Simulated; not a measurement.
# Hf: one candidate structure, part 2 of 2

Where does Hf go from the start given, alpha-boron type (R-3m, No. 166)?

DFT PBEsol, scalar-relativistic, plane waves, PAW. The steps go on from the part before.

## (4) Full relaxation

input.yaml reads:

```yaml
crystal:
  lattice:
    - [3.5919698177, 2.0738247411, 7.2998228057]
    - [-3.5919698177, 2.0738247411, 7.2998228057]
    - [0.0, -4.1476494823, 7.2998228057]
  atoms:
    - { symbol: Hf, position: [0.0929523898, 0.5070286095, 0.0929523898] }
    - { symbol: Hf, position: [0.0929523898, 0.0929523898, 0.5070286095] }
    - { symbol: Hf, position: [0.5070286095, 0.0929523898, 0.0929523898] }
    - { symbol: Hf, position: [0.9070476102, 0.4929713905, 0.9070476102] }
    - { symbol: Hf, position: [0.4929713905, 0.9070476102, 0.9070476102] }
    - { symbol: Hf, position: [0.9070476102, 0.9070476102, 0.4929713905] }
    - { symbol: Hf, position: [0.2341433593, 0.6289712, 0.2341433593] }
    - { symbol: Hf, position: [0.2341433593, 0.2341433593, 0.6289712] }
    - { symbol: Hf, position: [0.6289712, 0.2341433593, 0.2341433593] }
    - { symbol: Hf, position: [0.7658566407, 0.3710288, 0.7658566407] }
    - { symbol: Hf, position: [0.3710288, 0.7658566407, 0.7658566407] }
    - { symbol: Hf, position: [0.7658566407, 0.7658566407, 0.3710288] }
basis:
  ecutwfc: 420
kpoints:
  mp_grid: { grid: [6, 6, 6] }
hamiltonian:
  xc: pbesol
scf:
  occupations: { method: gaussian, width: 0.1 }
output:
  forces: true
  stress: true
  eigenvalues: true
relax:
  adjacent_minimum: "off"
  f_tol: 0.01
  max_steps: 80
  cell: { stress_tol: 0.05 }
```

What it wrote:

```text
Warning: RAYON_NUM_THREADS=4 ignored (pool sized by the plan → 4); use --threads N
Engine: dft, aarch64-unknown-linux-gnu
Pseudopotentials: kind: paw
Pseudopotential: Hf, paw, valence charge 26, recommended cutoff 420 eV (normal), Hf.paw
Functional definition: PBEsol
  exchange = pbesol_x
  correlation = pbesol_c
Crystal: 12 atoms, lattice volume = 326.263 Å³
Basis set: ecut = 420 eV, 6325 PW (Γ), exchange–correlation on 120×120×120 points (8 copies of the dense FFT grid, shifted against one another)
Bands: 188, of which v1, the nominal top of the filled ones, is band 156 counted from 1 (155 counted from 0)
Symmetry: 12 space group operations
Space group: R-3m (ITA 166), of the structure as read, at distance tolerance 6.9e-5 Å
k-points: 32 of 216
Non-local potential: Hf, projectors of the file, l = 0: 3, l = 1: 2, l = 2: 2, l = 3: 3
PAW form: soft (Blöchl's): semilocal exchange-correlation on the pseudo side does not see the compensation charge
PAW frozen core: Hf, regenerated for the run's functional, and the local potential with it (the file was generated under x = pbe(κ = 0.804, μ = 0.2195149727645171), c = pbe(β = 0.06672455060314922))
PAW one-centre angular grid: Hf, 590 points (default); XC on 64 Gauss nodes
Initial density: superposition of atomic densities (neutral atoms: chi_scale 0, normalization atom), corrected by the library's trained network
Initial wavefunctions: pseudopotential atomic-orbital guess
Functional: x = pbesol(κ = 0.804, μ = 0.12345679012345678), c = pbesol(β = 0.046)
SCF iter   1: F=—  HF=-187161.372687 eV  |F-HF|=—  |Δ(HF+E_count)|=         —  Δρ=6.68e-3  dr2=4.80e-1  ethr=1.77e-3  ⟨swp⟩=4.6  Hψ=17413  notcnv=0  defer=70
preconditioner: auto → LDOS  [metal: Δε(μ)=0.005 eV  Ē_g=16.762 eV  σ=0.100 eV  W_gap=0.03  n_scr=108 (ndim 8)  ℏωp=34.9 eV  f_vac=0.073  D(μ)=16.12/eV (n_scr^D=138)  β→1.0]
SCF iter   2: F=—  HF=-187161.326484 eV  |F-HF|=—  |Δ(HF+E_count)|=   4.62e-2  Δρ=2.89e-3  dr2=6.26e-2  ethr=1.54e-4  ⟨swp⟩=2.0  Hψ=8048  notcnv=0  defer=687
SCF iter   3: F=—  HF=-187161.322587 eV  |F-HF|=—  |Δ(HF+E_count)|=   3.90e-3  Δρ=1.31e-3  dr2=1.36e-2  ethr=2.01e-5  ⟨swp⟩=2.0  Hψ=10268  notcnv=0  defer=687
SCF iter   4: F=—  HF=-187161.318539 eV  |F-HF|=—  |Δ(HF+E_count)|=   4.05e-3  Δρ=3.32e-4  dr2=7.84e-4  ethr=4.37e-6  ⟨swp⟩=2.0  Hψ=9694  notcnv=0  defer=687
SCF iter   5: F=—  HF=-187161.318509 eV  |F-HF|=—  |Δ(HF+E_count)|=   2.91e-5  Δρ=1.40e-4  dr2=9.62e-5  ethr=2.51e-7  ⟨swp⟩=2.1  Hψ=9963  notcnv=0  defer=687
SCF iter   6: F=—  HF=-187161.318136 eV  |F-HF|=—  |Δ(HF+E_count)|=   3.74e-4  Δρ=4.95e-5  dr2=3.79e-6  ethr=3.08e-8  ⟨swp⟩=2.2  Hψ=10232  notcnv=0  defer=673
SCF iter   7: F=—  HF=-187161.318138 eV  |F-HF|=—  |Δ(HF+E_count)|=   2.18e-6  Δρ=1.54e-5  dr2=6.58e-7  ethr=1.21e-9  ⟨swp⟩=2.2  Hψ=10404  notcnv=0  defer=673
SCF iter   8: F=-187161.318138 eV  HF=-187161.318138 eV  |F-HF|=3.58e-9  |Δ(HF+E_count)|=   3.32e-9  Δρ=5.25e-6  dr2=5.38e-8  ethr=3.21e-11  ⟨swp⟩=11.0  Hψ=34932  notcnv=0
SCF 1 converged in 8 iterations: F = -187161.318138 eV  dr2 = 5.38e-8
relax step   1: F+E_penalty+E_count = -187161.31813772 eV  Δ(F+E_penalty+E_count) = +0.000e0 eV  max|allowed force component| = 1.038e-1 eV/Å  Δτ_max = 0.0000 Å  P = +0.104 GPa  Ω = 326.263 Å³  (8 SCF iters, dr2 threshold 1.00e-7 eV, accepted)
[... 14 lines left out ...]
relax step   2: F+E_penalty+E_count = -187161.33017474 eV  Δ(F+E_penalty+E_count) = -1.204e-2 eV  max|allowed force component| = 2.272e-2 eV/Å  Δτ_max = 0.0279 Å  P = -0.074 GPa  Ω = 327.767 Å³  energy of the carried Pulay correction = -2.814e-4 eV  (7 SCF iters, dr2 threshold 6.74e-7 eV, accepted)
[... 10 lines left out ...]
relax step   3: F+E_penalty+E_count = -187161.33156209 eV  Δ(F+E_penalty+E_count) = -1.387e-3 eV  max|allowed force component| = 2.509e-2 eV/Å  Δτ_max = 0.0074 Å  P = +0.057 GPa  Ω = 327.329 Å³  energy of the carried Pulay correction = -1.995e-4 eV  (6 SCF iters, dr2 threshold 2.32e-7 eV, accepted)
[... 11 lines left out ...]
relax step   4: F+E_penalty+E_count = -187161.33208978 eV  Δ(F+E_penalty+E_count) = -5.277e-4 eV  max|allowed force component| = 7.266e-3 eV/Å  Δτ_max = 0.0042 Å  P = -0.011 GPa  Ω = 327.520 Å³  energy of the carried Pulay correction = -2.353e-4 eV  (6 SCF iters, dr2 threshold 3.93e-8 eV, accepted)
[... 9 lines left out ...]
relax step   5: F+E_penalty+E_count = -187161.33235637 eV  Δ(F+E_penalty+E_count) = -2.666e-4 eV  max|allowed force component| = 7.351e-3 eV/Å  Δτ_max = 0.0000 Å  P = -0.011 GPa  Ω = 327.520 Å³  stress off target by 2.05e-2 GPa  SCF on the basis re-selected at this cell (its energy is not comparable with the rows above)  (5 SCF iters)
basis re-selected at this cell: Δ(F+E_penalty+E_count) = -2.666e-4 eV, ΔP = -0.001 GPa vs the last step (what re-selecting the basis moved, of the pressure what is left beyond the Pulay correction that the steps carried, after the strain that the cell walked since its last selection, with what the two solves' SCF thresholds leave and, on support functions, any second-order correction that the steps lacked; it is no measure of the basis error at this ecutwfc). This SCF's stress stands 2.05e-2 GPa from its target on what of the cell is left free (relax.cell.stress_tol is 5.00e-2 GPa) and its largest allowed force component is 7.35e-3 eV/Å (relax.f_tol is 1.00e-2 eV/Å): within both
SCF converged after 5 iterations
Free energy (F): -187161.332356 eV
Harris-Foulkes:  -187161.332356 eV  (|F-HF|=2.91e-11)
Internal energy: -187161.251235 eV  (E = F + TS)
E sigma→0 (E₀):  -187161.291796 eV
Entropy (-TS):   -0.081121 eV (-6.760 meV/atom)
Fermi energy:    15.187100 eV
--- Per-component energies (eV) ---
  E_band       = -964.991267
  E_kinetic    = 5122.625407
  E_local      = -77004.879315  (includes V_loc(G=0)·N_el)
  E_nonlocal   = -14860.063872
  E_hartree    = 35984.082912
  E_xc         = -3574.241519
  E_vxc        = -3192.505453  (∫ρ·V_xc dr)
  E_paw        = -81697.429526  (= ΣΔE_a)
  E_vpaw       = 17001.666085  (= ΣTr[D̂ρ^β])
  E_aug_tail   = -0.000016  (compensation charges beyond the density's cutoff)
  E_ewald      = -51146.358405
  E_core_change = 15.013099  (= ΣΔE_core)
  E_smearing   = -0.081121  (= −TS)
  E_closure    = -0.000000  (closes the sum)
  Σ components = -187161.332356   (vs F -187161.332356, Δ=0.00e0)
--- Forces (eV/Å), atoms counted from 1 ---
  atom   1  Hf     0.00443916    -0.00256295    -0.00426237
  atom   2  Hf     0.00000000     0.00512590    -0.00426237
  atom   3  Hf    -0.00443916    -0.00256295    -0.00426237
  atom   4  Hf    -0.00443916     0.00256295     0.00426237
  atom   5  Hf     0.00443916     0.00256295     0.00426237
  atom   6  Hf     0.00000000    -0.00512590     0.00426237
  atom   7  Hf     0.00636611    -0.00367547     0.00063691
  atom   8  Hf     0.00000000     0.00735095     0.00063691
  atom   9  Hf    -0.00636611    -0.00367547     0.00063691
  atom  10  Hf    -0.00636611     0.00367547    -0.00063691
  atom  11  Hf     0.00636611     0.00367547    -0.00063691
  atom  12  Hf     0.00000000    -0.00735095    -0.00063691
  max |Σ_I F_I| component: 9.25e-18 eV/Å
--- Stress (GPa, compression-positive) ---
       -0.020464       0.000000       0.000000
        0.000000      -0.020464      -0.000000
        0.000000      -0.000000       0.006570
  P = ⅓ Tr σ = -0.0115 GPa (-0.115 kbar)
--- Band table (eV; the first three rows and the last of 32) ---
  k-point 0: bands = ["-46.6137", "-46.5772", "-46.5632", "-46.5632", "-46.5390", "-46.5390", "-46.4141", "-46.3615", "-46.3487", "-46.3487", "-46.3229", "-46.3229", "-15.7200", "-15.7018", "-15.7018", "-15.6900", "-15.6841", "-15.5810", "-15.5810", "-15.5012", "-15.5012", "-15.4452", "-15.4452", "-15.4440", "-15.4432", "-15.3189", "-15.2954", "-15.2954", "-15.2221", "-15.1937", "-15.1585", "-15.0533", "-15.0533", "-14.9390", "-14.9390", "-14.9070", "-14.8999", "-14.8999", "-14.8765", "-14.8765", "-14.8201", "-14.8201", "-14.7928", "-14.7511", "-14.7511", "-14.6407", "-14.6407", "-14.5704", "3.3983", "3.4036", "3.4036", "3.4044", "3.4044", "3.4062", "3.4173", "3.4180", "3.4201", "3.4201", "3.4208", "3.4208", "3.4261", "3.4323", "3.4323", "3.4347", "3.4356", "3.4369", "3.4369", "3.4387", "3.4387", "3.4403", "3.4428", "3.4428", "3.4506", "3.4506", "3.4518", "3.4545", "3.4549", "3.4549", "3.4558", "3.4595", "3.4609", "3.4609", "3.4679", "3.4679", "3.4779", "3.4795", "3.4838", "3.4838", "3.4858", "3.4858", "3.6077", "3.6165", "3.6165", "3.6173", "3.6176", "3.6188", "3.6188", "3.6245", "3.6288", "3.6288", "3.6300", "3.6337", "3.6337", "3.6388", "3.6394", "3.6394", "3.6406", "3.6406", "3.6443", "3.6473", "3.6474", "3.6558", "3.6558", "3.6596", "3.6596", "3.6700", "3.6700", "3.6700", "3.6700", "3.6726", "3.6730", "3.6765", "3.6765", "3.6784", "3.6784", "3.6856", "3.6921", "3.6921", "3.6936", "3.7031", "3.7031", "3.7233", "8.9207", "11.9894", "12.4858", "12.5481", "12.5504", "12.6934", "12.6934", "13.0844", "13.0844", "13.1216", "13.1216", "13.4173", "13.4173", "13.5004", "13.7708", "13.9558", "13.9558", "14.0517", "14.7198", "14.8543", "14.8543", "15.0134", "15.0134", "15.0438", "15.1945", "15.2385", "15.2385", "15.5519", "15.8061", "15.8061", "15.9070", "15.9143", "16.3845", "16.9536", "16.9536", "17.0381", "17.1026", "17.1026", "17.6001", "17.6553", "17.6553", "18.0872", "18.3384", "18.3384", "18.4755", "18.4755", "18.5991", "18.5991", "18.6531", "18.7154", "18.7866", "18.7866", "19.0419", "19.0419", "19.7084", "19.8403"]
[... 3 lines left out ...]
--- Relaxed structure (4 steps of the walk, 4 accepted, 1 SCFs on fresh bases) ---
  F+E_penalty+E_count = -187161.33235637 eV   max|allowed force component| = 7.351e-3 eV/Å   (the final SCF, on the basis selected at the relaxed cell)
  cell:  # Å, volume = 327.5201 Å³
    - [3.6083968797251513, 2.0833089098357425, 7.261373521920232]
    - [-3.6083968797251513, 2.0833089098357425, 7.261373521920232]
    - [2.0421975369311806e-34, -4.166617819721222, 7.261373521905963]
  atoms:
    - { symbol: Hf, position: [0.09609583585532802, 0.5019124658657804, 0.096095835855328] }
    - { symbol: Hf, position: [0.09609583585532805, 0.09609583585532805, 0.5019124658657805] }
    - { symbol: Hf, position: [0.5019124658657804, 0.09609583585532802, 0.096095835855328] }
    - { symbol: Hf, position: [0.9039041641446722, 0.4980875341342197, 0.9039041641446719] }
    - { symbol: Hf, position: [0.4980875341342197, 0.9039041641446722, 0.9039041641446719] }
    - { symbol: Hf, position: [0.9039041641446718, 0.9039041641446718, 0.4980875341342191] }
    - { symbol: Hf, position: [0.23469688176852443, 0.6309072766212933, 0.23469688176852435] }
    - { symbol: Hf, position: [0.2346968817685243, 0.2346968817685243, 0.6309072766212931] }
    - { symbol: Hf, position: [0.6309072766212933, 0.23469688176852443, 0.23469688176852435] }
    - { symbol: Hf, position: [0.7653031182314757, 0.3690927233787068, 0.7653031182314757] }
    - { symbol: Hf, position: [0.3690927233787068, 0.7653031182314757, 0.7653031182314757] }
    - { symbol: Hf, position: [0.7653031182314758, 0.7653031182314758, 0.3690927233787068] }
```

It took 3.1 min on 4 threads of an Arm CPU, shared host; peak memory 2.3 GiB.

The steps of the relaxation:

```csv
step,E - E(step 1) (eV/cell),largest force component (eV/Å),pressure (GPa),volume (Å³)
1,0.0000,0.1038,0.10,326.26
2,-0.0120,0.0227,-0.07,327.77
3,-0.0134,0.0251,0.06,327.33
4,-0.0140,0.0073,-0.01,327.52
5,-0.0142,0.0074,-0.01,327.52
```

Step 1 is the start. Step 5 repeats the geometry before it on a plane-wave basis chosen anew for that cell, so its energy need not be comparable with the rows above.

Lengths and angles in the start's conventional setting:

|  | before | after | change |
| --- | --- | --- | --- |
| a (Å) | 7.184 | 7.217 | +0.5 % |
| b (Å) | 7.184 | 7.217 | +0.5 % |
| c (Å) | 21.899 | 21.784 | -0.5 % |
| volume (Å³/atom) | 27.19 | 27.29 | +0.4 % |
| shortest distance (Å) | 2.836 | 2.859 | +0.8 % |
| space group (0.01 Å) | R-3m | R-3m | same |

The run keeps the 12 symmetry operations of the start, so it could not have lowered the symmetry.

## (5) Results

The summary covers parts 1 to 2. Changes of volume or cell count from the first structure of part 1.

| quantity | value |
| --- | --- |
| cell (conventional) | a = 7.217 Å, b = 7.217 Å, c = 21.784 Å, α = 90.00°, β = 90.00°, γ = 120.00° |
| space group | R-3m (No. 166) |
| volume | 27.29 Å³/atom |
| gap on the mesh | none (metal) |

The space group stayed R-3m, and from the first guess the volume went from 23.70 to 27.29 Å³/atom. Spin-orbit coupling is left out for Hf.
